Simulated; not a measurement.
# TePt: the cost of one run

Method: DFT PBE+D3(BJ), scalar-relativistic, plane waves, PAW.

The COD entry's cell or inner coordinates are ideal or old and differ from later refinements, so a difference from it is no clean test against experiment.

2 further runs of the same task are left out: 2 that didn't finish.

## Step 1: The structure to begin with

The structure is trigonal, space group R-3m (No. 166). The conventional cell has a = 3.963 Å, b = 3.963 Å, c = 19.983 Å, α = 90.00°, β = 90.00°, γ = 120.00°. Te (site symmetry 3m) is surrounded by 3 Pt at 2.59 Å. Pt (site symmetry 3m) has 3 Te at 2.59 Å and 3 Pt at 2.72 Å as nearest neighbours.

Coordinates:

```xyz
4
Lattice="1.9816 1.1441 6.6610 -1.9816 1.1441 6.6610 0.0000 -2.2881 6.6610" Properties=species:S:1:pos:R:3 pbc="T T T"
Te    0.0000    0.0000   11.9499
Te    0.0000    0.0000    8.0332
Pt    0.0000    0.0000   17.3920
Pt    0.0000    0.0000    2.5911
```

The structure comes from the Crystallography Open Database.

## Step 8: Setting up the map

Atoms count from 1 in the order of the input.

The upper layer of a bilayer is slid over the lower one; relaxed at each slide: nothing; the origin of the map has Te5 above Te4; the distance between the facing planes is held at 4.03 Å.

The axes are (1) slide of the upper layer along the first cell vector, from Te5 above Te4: 6 values from 0.000 to 0.833, periodic; (2) slide of the upper layer along the second cell vector, from Te5 above Te4: 6 values from 0.000 to 0.833, periodic.

Nothing else is relaxed. Points are written as (first, second).

The two vectors of the plane (Å): (3.943, 0.000, 0.000); (-1.971, 3.414, 0.000).

(The set-up runs are not shown.)

## Step 9: The run at (0/6, 0/6) of the map's two axes

input.yaml reads:

```yaml
crystal:
  lattice:
    - [3.9425953954, 0.0, 0.0]
    - [-1.9712976977, 3.4143877692, 0.0]
    - [0.0, 0.0, 25.5723228089]
  atoms:
    - { symbol: Te, position: [0.0, 0.0, 0.1759714999] }
    - { symbol: Pt, position: [0.6666666667, 0.3333333333, 0.2255944509] }
    - { symbol: Pt, position: [0.3333333333, 0.6666666667, 0.2841817435] }
    - { symbol: Te, position: [0.0, 0.0, 0.3338046946] }
    - { symbol: Te, position: [0.0, 0.0, 0.4913969489] }
    - { symbol: Pt, position: [-0.6666666667, -0.3333333333, 0.5410198999] }
    - { symbol: Pt, position: [-0.3333333333, -0.6666666667, 0.5996071926] }
    - { symbol: Te, position: [0.0, 0.0, 0.6492301436] }
basis:
  ecutwfc: 420
kpoints:
  mp_grid: { grid: [9, 9, 1] }
hamiltonian:
  xc: pbe
  pseudopotentials: { kind: paw, paw: { folder: soft_1 } }
  dispersion: d3bj
scf:
  occupations: { method: gaussian, width: 0.1 }
output:
  forces: true
  eigenvalues: true
efield:
  axis: 3
  dipole_correction: true
  ramp_width: 0.04
```

On the command line:

```
> dft run input.yaml --threads 4 --pin off --max-ram 12288MiB --backend cpu --events-out ev --progress --plain --runs-dir out
```

**Question.** How long does this run take on 4 threads of Intel Xeon 6975P-C (Granite Rapids), shared host, and how much memory does it need?

About 4.1 s, with a peak of 0.97 GiB.
